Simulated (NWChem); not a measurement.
|  | SMILES | formula | geometry optimised at |
|---|---|---|---|
| A | C=CCC | C4H8 | PBE0/def2-SVP |
| B | C=CO[SiH2]Cl | C2H5ClOSi | PBE-D3(BJ)/def2-SVP |
| C | [Mo](=[S])([OH])([F])([F])[F] | MoHSOF3 | PBE0/def2-SVP |
| D | C([SiH2][SiH2]F)F | CH6F2Si2 | PBE0/def2-SVP |

### Question
Rank by dipole moment, lowest first, as NWChem gives it at B3LYP/def2-SVP; def2 core potentials past Kr. Flexible species stand in one conformer each, which need not be the lowest.

### Answer
A (0.38 D), B (0.84 D), D (1.40 D), C (2.47 D)
